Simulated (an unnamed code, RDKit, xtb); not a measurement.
# Isomers of C2H4F2OSi, a sample narrowed down

Which of a sample of isomers of C2H4F2OSi is the most stable in the gas at 298.15 K, and what are its properties? The sample is small against all isomers, and the most stable one of this formula need not be in it.

The funnel: GFN2-xTB relaxations, single points with a density functional, relaxations at r2SCAN-D4/def2-SVP, harmonic vibrations, and a last energy at a higher level. All values are calculated.

## (1) Candidates

Isomers were taken from a list of plausible structures; this is a sample, not all of them. That gives 4 candidates.

```csv
label,SMILES,spin
c164,O=C[SiH2]C(F)F,singlet
c373,O=C[C@H](F)[SiH2]F,singlet
c596,C=CO[SiH](F)F,singlet
c627,F/C=C\O[SiH2]F,singlet
```

Candidates are built by distance geometry, with a force field where one applies, in up to four conformers (letters a to d).

## (2) Cheap relaxation of all starts

All 13 starts are relaxed the same way. One of them, c627c (taken from a list of plausible isomers, embedded by distance geometry and MMFF94), in full:

Contents of start.xyz:

```xyz
10
c627c
C     -1.475840    -1.081606    -0.536916
C     -0.734468    -0.105521    -1.123244
F     -1.052600    -1.907018     0.368600
F      0.553986     0.752005     1.727435
O      0.608577     0.259504    -0.868395
Si     1.370614     0.037883     0.588678
H     -2.506113    -1.285084    -0.853553
H     -1.115750     0.552082    -1.889957
H      1.495555    -1.418148     0.893991
H      2.748055     0.641954     0.494221
```

Command:

```console
$ xtb start.xyz --gfn 2 --opt
```

Standard output, cut to the lines that bear on the results:

```text
* xtb version 6.7.1
[...]
          :  # basis functions                  34          :
[...]
          :  # electrons                        36          :
[...]
          :  Hamiltonian                  GFN2-xTB          :
[...]
          :  net charge                          0          :
          :  unpaired electrons                  0          :
[...]
   *** convergence criteria satisfied after 13 iterations ***
[...]
   *** GEOMETRY OPTIMIZATION CONVERGED AFTER 12 ITERATIONS ***
[...]
   *** convergence criteria satisfied after 3 iterations ***
[...]
         ::                     SUMMARY                     ::
         :::::::::::::::::::::::::::::::::::::::::::::::::::::
         :: total energy             -21.672273033625 Eh    ::
         :: gradient norm              0.000516011834 Eh/a0 ::
         :: HOMO-LUMO gap              4.906117962830 eV    ::
         ::.................................................::
         :: SCC energy               -21.829404203100 Eh    ::
         :: -> isotropic ES            0.050775968047 Eh    ::
         :: -> anisotropic ES          0.001699429607 Eh    ::
         :: -> anisotropic XC         -0.004020476766 Eh    ::
         :: -> dispersion             -0.005754071253 Eh    ::
         :: repulsion energy           0.157131169475 Eh    ::
         :: add. restraining           0.000000000000 Eh    ::
         :: total charge              -0.000000000000 e     ::
         :::::::::::::::::::::::::::::::::::::::::::::::::::::
[...]
        18        2.0000           -0.4102002             -11.1621 (HOMO)
        19                         -0.2299037              -6.2560 (LUMO)
[...]
     #   Z          covCN         q      C6AA      α(0)
     1   6 C        2.691     0.077    26.262     8.387
     2   6 C        2.810     0.086    26.074     8.366
     3   9 F        0.786    -0.208    11.320     3.974
     4   9 F        0.705    -0.267    11.958     4.083
     5   8 O        1.624    -0.307    19.153     5.907
     6  14 Si       3.368     0.590   107.758    20.612
     7   1 H        0.926     0.066     2.134     2.284
     8   1 H        0.925     0.064     2.158     2.297
     9   1 H        0.922    -0.042     3.896     3.087
    10   1 H        0.923    -0.058     4.298     3.242
[...]
     #   Z sym  total        # sym  WBO       # sym  WBO       # sym  WBO
 ---------------------------------------------------------------------------
     1   6 C    3.870 --     2 C    1.805     3 F    0.968     7 H    0.960
     2   6 C    3.940 --     1 C    1.805     5 O    1.093     8 H    0.953
     3   9 F    1.111 --     1 C    0.968
     4   9 F    1.196 --     6 Si   1.092
     5   8 O    2.392 --     2 C    1.093     6 Si   1.074
     6  14 Si   4.009 --     4 F    1.092     5 O    1.074     9 H    0.890
                            10 H    0.885
     7   1 H    0.995 --     1 C    0.960
     8   1 H    0.996 --     2 C    0.953
     9   1 H    0.998 --     6 Si   0.890
    10   1 H    0.996 --     6 Si   0.885
 ---------------------------------------------------------------------------
[...]
molecular dipole:
                 x           y           z       tot (Debye)
 q only:        0.196      -0.075      -0.777
   full:       -0.018      -0.084      -0.961       2.452
molecular quadrupole (traceless):
[...]
          | TOTAL ENERGY              -21.672273033625 Eh   |
          | GRADIENT NORM               0.000516011834 Eh/α |
          | HOMO-LUMO GAP               4.906117962830 eV   |
           -------------------------------------------------
[...]
```

## (3) What the search left

13 of the 13 relaxations converged; 1 ended on a minimum already found. 12 distinct structures remain:

```csv
label,start,SMILES after,spin,energy (kcal/mol)
c596d,drawn,C=CO[SiH](F)F,singlet,0.0
c596c,drawn,C=CO[SiH](F)F,singlet,1.0
c596b,drawn,C=CO[SiH](F)F,singlet,1.7
c596a,drawn,C=CO[SiH](F)F,singlet,2.6
c627c,drawn,F/C=C\O[SiH2]F,singlet,38.8
c627a,drawn,F/C=C\O[SiH2]F,singlet,41.0
c627b,drawn,F/C=C\O[SiH2]F,singlet,41.1
c373a,drawn,O=C[C@H](F)[SiH2]F,singlet,73.8
c373b,drawn,O=C[C@H](F)[SiH2]F,singlet,73.9
c373d,drawn,O=C[C@H](F)[SiH2]F,singlet,76.5
c164b,drawn,O=C[SiH2]C(F)F,singlet,131.6
c164a,drawn,O=C[SiH2]C(F)F,singlet,131.7
```

## (4) Single points on the low minima

A choice of the minima (the low ones first, few conformers of a pattern, up to a cap) and the lowest that fell apart get a single point at r2SCAN-D4/def2-SVP on the tight-binding geometry, and one at HF/STO-3G for comparison. The lowest singlets are also tried as triplets at the same geometry (label ending in t). The first, c596d:

Contents of input.yaml:

```yaml
crystal:
  periodic: [false, false, false]
  atoms:
    - {symbol: C, position_ang: [-0.295357, 0.266883, -1.694659]}
    - {symbol: C, position_ang: [0.369774, -0.773921, -1.232762]}
    - {symbol: F, position_ang: [0.622854, -1.527320, 2.511291]}
    - {symbol: F, position_ang: [0.452996, 0.876911, 1.780281]}
    - {symbol: O, position_ang: [0.468761, -1.132421, 0.066697]}
    - {symbol: Si, position_ang: [-0.100500, -0.585720, 1.460382]}
    - {symbol: H, position_ang: [-0.824663, 0.931458, -1.033935]}
    - {symbol: H, position_ang: [-0.318674, 0.485564, -2.744649]}
    - {symbol: H, position_ang: [0.916880, -1.455155, -1.871589]}
    - {symbol: H, position_ang: [-1.525764, -0.587691, 1.643306]}
basis:
  gaussian:
    orbitals: def2-SVP
hamiltonian:
  xc: {name: r2SCAN}
  dispersion: d4
scf:
  lower_state_search: "off"
```

Command:

```console
$ dft run input.yaml --threads 2 --pin off --max-ram 4350MiB --events-out events.jsonl --progress --plain --runs-dir runs
```

Standard output, cut to the lines that bear on the results:

```text
Warning: RAYON_NUM_THREADS=2 ignored (pool sized by the plan → 2); use --threads N
Functional definition: r2SCAN
  name "r2SCAN"
[...]
1183 factors; their error is unknown
[...]
mean field -17485.82377992 eV, -642.5921715951 hartree, gradient 3.5e-6 eV, S^2 0.000000; 0 other end points of the search recorded, 0 dependent functions left out
reference -17485.82378911 eV, -642.5921719329 hartree; 28, 28 occupied and 80, 80 virtual orbitals, 1183 factors
Total energy: -17485.87619328 eV, -642.5940977506 hartree
Checks for a lower state left out: stability, starts, cluster_reference, orbital_swaps, neighbouring_geometries, increment
```

It took 1.5 s on 2 threads of Intel Xeon at 2.70GHz, shared host.

Relative energies in kcal/mol, each column from its lowest structure that stays in one piece:

```csv
label,SMILES,spin,GFN2-xTB,HF/STO-3G,r2SCAN-D4/def2-SVP
c596c,C=CO[SiH](F)F,singlet,1.0,0.0,0.0
c596d,C=CO[SiH](F)F,singlet,0.0,0.3,0.9
c627c,F/C=C\O[SiH2]F,singlet,38.8,22.4,51.7
c627a,F/C=C\O[SiH2]F,singlet,41.0,24.2,54.0
c596ct,C=CO[SiH](F)F,triplet,–,–,97.6
c627ct,F/C=C\O[SiH2]F,triplet,–,–,149.3
```


## (5) Third filter: density-functional geometries

3 candidates are relaxed at r2SCAN-D4/def2-SVP (chosen among the lowest in one piece, one conformer a pattern, with other spins of them). The first, c596c:

Contents of input.yaml:

```yaml
crystal:
  periodic: [false, false, false]
  atoms:
    - {symbol: C, position_ang: [0.393917, 1.997320, -1.510446]}
    - {symbol: C, position_ang: [1.027420, 2.002332, -0.354548]}
    - {symbol: F, position_ang: [-1.708754, 3.733128, 0.810159]}
    - {symbol: F, position_ang: [-2.057526, 1.308184, 1.041817]}
    - {symbol: O, position_ang: [0.449332, 2.181212, 0.861075]}
    - {symbol: Si, position_ang: [-1.014915, 2.445615, 1.445939]}
    - {symbol: H, position_ang: [-0.671082, 2.140744, -1.568120]}
    - {symbol: H, position_ang: [0.928295, 1.849323, -2.429913]}
    - {symbol: H, position_ang: [2.097032, 1.860862, -0.263369]}
    - {symbol: H, position_ang: [-0.834154, 2.549906, 2.860932]}
basis:
  gaussian:
    orbitals: def2-SVP
hamiltonian:
  xc: {name: r2SCAN}
  dispersion: d4
magnetization:
  spin_polarized: false
  initial_magnetization: 0
scf:
  lower_state_search: "off"
relax:
  f_tol: 0.003
```

Command:

```console
$ dft run input.yaml --threads 2 --pin off --max-ram 4350MiB --events-out events.jsonl --progress --plain --runs-dir runs
```

Standard output, cut to the lines that bear on the results:

```text
Warning: RAYON_NUM_THREADS=2 ignored (pool sized by the plan → 2); use --threads N
[...]
[... 2 set-up lines as earlier in the session ...]
[...]
1183 factors; their error is unknown
[...]
mean field -17485.86221041 eV, -642.5935838896 hartree, gradient 5.1e-6 eV, S^2 0.000000; 0 other end points of the search recorded, 0 dependent functions left out
[...]
reference -17485.86221970 eV, -642.5935842310 hartree; 28, 28 occupied and 80, 80 virtual orbitals, 1183 factors
relax step   1: F+E_penalty+E_count = -17485.91530505 eV  Δ(F+E_penalty+E_count) = +0.000e0 eV  max|allowed force component| = 1.218e0 eV/Å  Δτ_max = 0.0000 Å  (17 SCF iters, accepted)
[...]
relax step   7: F+E_penalty+E_count = -17486.03868935 eV  Δ(F+E_penalty+E_count) = -1.002e-3 eV  max|allowed force component| = 2.856e-2 eV/Å  Δτ_max = 0.0223 Å  (21 SCF iters, accepted)
[...]
Atom 1 at     1.019859     1.934125    -0.343069 Å, force     0.001073    -0.000609    -0.000453 eV/Å
Atom 2 at    -1.777146     3.500571     0.538180 Å, force    -0.000260     0.000193     0.000220 eV/Å
Atom 3 at    -1.850258     1.037657     1.270423 Å, force    -0.000103    -0.000137     0.000187 eV/Å
Atom 4 at     0.530389     2.184934     0.910350 Å, force    -0.000318     0.000556     0.001247 eV/Å
Atom 5 at    -1.013142     2.400237     1.432987 Å, force    -0.000740    -0.000043    -0.000249 eV/Å
Atom 6 at    -0.627979     2.585236    -1.528253 Å, force    -0.000212     0.000203    -0.000120 eV/Å
Atom 7 at     0.876501     1.919754    -2.433752 Å, force     0.000150    -0.000081     0.000123 eV/Å
Atom 8 at     2.036763     1.530291    -0.297372 Å, force     0.000873    -0.000378    -0.000804 eV/Å
Atom 9 at    -0.963317     2.817933     2.836604 Å, force    -0.000152     0.000154     0.000343 eV/Å
Dipole moment:     0.211898     0.018724     0.049362 e Å
Checks for a lower state left out: stability, starts, cluster_reference, orbital_swaps, neighbouring_geometries, increment
```

Run time: 50 s. Hardware: 2 threads of Intel Xeon at 2.70GHz, shared host.

Energy change by step (eV): 0.0000, -0.0802, -0.1108, -0.1175, -0.1216, -0.1224, -0.1234, -0.1235, -0.1236, -0.1237, -0.1159, -0.1241, -0.1250, -0.1227, -0.1258, -0.1256, -0.1267, -0.1273, -0.1279, -0.1280, -0.1282, -0.1282, -0.1283, -0.1283, -0.1283, -0.1283.

After the run. Bond lengths: C1–C2 1.335 Å, C2–O5 1.369 Å, F3–Si6 1.611 Å, F4–Si6 1.607 Å, O5–Si6 1.644 Å, C1–H7 1.093 Å, C1–H8 1.091 Å, C2–H9 1.095 Å, Si6–H10 1.465 Å. Some angles: C1–C2–O5 125.8°, C2–O5–Si6 130.6°, F3–Si6–F4 106.0°, F3–Si6–O5 111.0°, F4–Si6–O5 110.2°, C1–C2–H9 123.0°, O5–C2–H9 111.2°, C2–C1–H7 122.4°, C2–C1–H8 119.1°, F3–Si6–H10 110.7°.

[end of part 1 of 2]
